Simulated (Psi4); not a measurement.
**SnHBrOF (SMILES [OH][Sn]([F])[Br]) in Psi4**

Aim: the energy of SnHBrOF.

The calculation is run with Psi4 1.11.

7 further runs of the same task are left out: 1 that didn't finish, 6 set aside as unsound or not needed.

## (1) Starting point

SnHBrOF has 5 atoms, charge 0, and is taken as a doublet. As SMILES, `[OH][Sn]([F])[Br]`. Geometry: relaxed at PBE0-D4/def2-TZVP. This is a higher conformer, about 15 kJ/mol above the lowest found by a separate search.

Bond lengths: O1–Sn2 1.960 Å, Sn2–F3 1.915 Å, Sn2–Br4 2.501 Å, O1–H5 0.963 Å. Angles: O1–Sn2–F3 101.2°, O1–Sn2–Br4 110.3°, F3–Sn2–Br4 107.8°, Sn2–O1–H5 113.2°.

## (2) The input as written

Input file job.py:

```python
import psi4

psi4.set_memory('1600 MB')
psi4.set_num_threads(1)
psi4.core.set_output_file('run.log', False)

molecule = psi4.geometry("""
0 2
O      0.362000     1.352900     0.213100
Sn    -0.203100    -0.490300     0.565500
F      1.486700    -1.353400     0.823600
Br    -1.261000    -1.479000    -1.473200
H     -0.334700     1.896100    -0.170300
symmetry c1
""")

psi4.set_options(dict(basis='def2-SVP', reference='uks', scf_type='df', soscf=True))

energy_value = psi4.energy('R2SCAN', molecule=molecule)
print('E =', round(energy_value, 9))
for k, v in sorted(psi4.core.scalar_variables().items()):
    print(f'{k:45s} {v:18.10f}')
```

Run with:

```bash
$ python job.py
```

run.log:

```text
=> Loading Basis Set <=

    Name: DEF2-SVP
    Role: ORBITAL
    Keyword: BASIS

    !!!  WARNING: ECP capability is in beta. Please check occupations closely.  !!!

         ---------------------------------------------------------
                                   SCF
                              UKS Reference
                        1 Threads,   1525 MiB Core
         ---------------------------------------------------------

  ==> Geometry <==

    Molecular point group: c1
    Full point group: C1

    Geometry (in Angstrom), charge = 0, multiplicity = 2:

       Center              X                  Y                   Z               Mass
    ------------   -----------------  -----------------  -----------------  -----------------
         O            0.745995183254     2.109517749395     0.339041655497    15.994914619570
         SN           0.180895183254     0.266317749395     0.691441655497   119.902201630000
         F            1.870695183254    -0.596782250605     0.949541655497    18.998403162730
         BR          -0.877004816746    -0.722382250605    -1.347258344503    78.918337600000
         H            0.049295183254     2.652717749395    -0.044358344503     1.007825032230

  Running in c1 symmetry.

  Rotational constants: A =      0.15357  B =      0.04107  C =      0.03599 [cm^-1]
  Rotational constants: A =   4604.01579  B =   1231.38688  C =   1079.03021 [MHz]
  Nuclear repulsion =  380.006784695830731

  Charge       = 0
  Multiplicity = 2
  Electrons    = 75
  Nalpha       = 38
  Nbeta        = 37

  ==> Algorithm <==

  SCF Algorithm Type is DF.
  DIIS enabled.
  MOM disabled.
  Fractional occupation disabled.
  Guess Type is SAD.
  Energy threshold   = 1.00e-06
  Density threshold  = 1.00e-06
  Integral threshold = 1.00e-12

  ==> Primary Basis <==

  Basis Set: DEF2-SVP
    Blend: DEF2-SVP
    Number of shells: 37
    Number of basis functions: 91
    Number of Cartesian functions: 98
    Spherical Harmonics?: true
    Max angular momentum: 2

  Core potential: DEF2-SVP
    Number of shells: 4
    Number of ECP primitives: 18
    Number of ECP core electrons: 28
    Max angular momentum: 3

  ==> DFT Potential <==

   => LibXC <=

    Version 7.1.2

   => Composite Functional: R2SCAN <=

    r2SCAN Meta-GGA XC Functional  (0.1021/acs.jpclett.0c02405)

    Deriv               =              1
    GGA                 =           TRUE
    Meta                =           TRUE

    Exchange Hybrid     =          FALSE
    MP2 Hybrid          =          FALSE

   => Exchange Functionals <=

    1.0000   XC_MGGA_X_R2SCAN

   => Correlation Functionals <=

    1.0000   XC_MGGA_C_R2SCAN

   => LibXC Density Thresholds  <==

    XC_MGGA_C_R2SCAN:  1.00E-15
    XC_MGGA_X_R2SCAN:  1.00E-11

   => Molecular Quadrature <=

    Radial Scheme          =       TREUTLER
    Pruning Scheme         =           NONE
    Nuclear Scheme         =       TREUTLER

    Blocking Scheme        =         OCTREE
    BS radius alpha        =              1
    Pruning alpha          =              1
    Radial Points          =             75
    Spherical Points       =            302
    Total Points           =         107750
    Total Blocks           =            858
    Max Points             =            254
    Max Functions          =             84
    Weights Tolerance      =       1.00E-15

   => Loading Basis Set <=

    Name: (DEF2-SVP AUX)
    Role: JKFIT
    Keyword: DF_BASIS_SCF

  ==> Integral Setup <==

  DFHelper Memory: AOs need 0.042 GiB; user supplied 0.650 GiB.
  SCF_SUBTYPE=INCORE selected. In-core MEM_DF algorithm will be used.
  Using in-core AOs.

  ==> MemDFJK: Density-Fitted J/K Matrices <==

    J tasked:                   Yes
    K tasked:                    No
    wK tasked:                   No
    Memory [MiB]:               665
    Algorithm:                 Core
    Schwarz Cutoff:           1E-12
    Mask sparsity (%):       8.6705
    Fitting Condition:        1E-10

   => Auxiliary Basis Set <=

  Basis Set: (DEF2-SVP AUX)
    Blend: DEF2-UNIVERSAL-JKFIT
    Number of shells: 162
    Number of basis functions: 656
    Number of Cartesian functions: 886
    Spherical Harmonics?: true
    Max angular momentum: 5

  Cached 100.0% of DFT collocation blocks in 0.468 [GiB].

  Minimum eigenvalue in the overlap matrix is 2.3739448923E-02.
  Reciprocal condition number of the overlap matrix is 6.1530385141E-03.
    Using symmetric orthogonalization.

  ==> Pre-Iterations <==

  SCF Guess: Superposition of Atomic Densities via on-the-fly atomic UHF (no occupation information).

   -------------------------
    Irrep   Nso     Nmo
   -------------------------
     A         91      91
   -------------------------
    Total      91      91
   -------------------------

  ==> Iterations <==

                           Total Energy        Delta E     RMS |[F,P]|

   @DF-UKS iter SAD: -2960.74556980452280   -2.96075e+03   0.00000e+00
   @DF-UKS iter   1: -2963.13827106141480   -2.39270e+00   1.79071e-02 DIIS/ADIIS
   @DF-UKS iter   2: -2961.04884407356167    2.08943e+00   2.73305e-02 DIIS/ADIIS
   @DF-UKS iter   3: -2963.44852162850293   -2.39968e+00   9.31320e-03 DIIS/ADIIS
```

Standard output:

```text
Traceback (most recent call last):
  File "job.py", line 19, in <module>
    energy_value = psi4.energy('R2SCAN', molecule=molecule)
RuntimeError:
Fatal Error: Vx: UKS does not support rotated V builds for MGGA's
```

Run time: 6.3 s. Hardware: 1 thread of Intel Xeon Platinum 8488C (Sapphire Rapids), shared host; peak memory 0.75 GiB.

## (3) Reading the log

The run ended with an error.

The log says `Fatal Error: Vx: UKS does not support rotated V builds for MGGA's`. To mend it: soscf at its default in place of yes. As typed, the program can't run this.
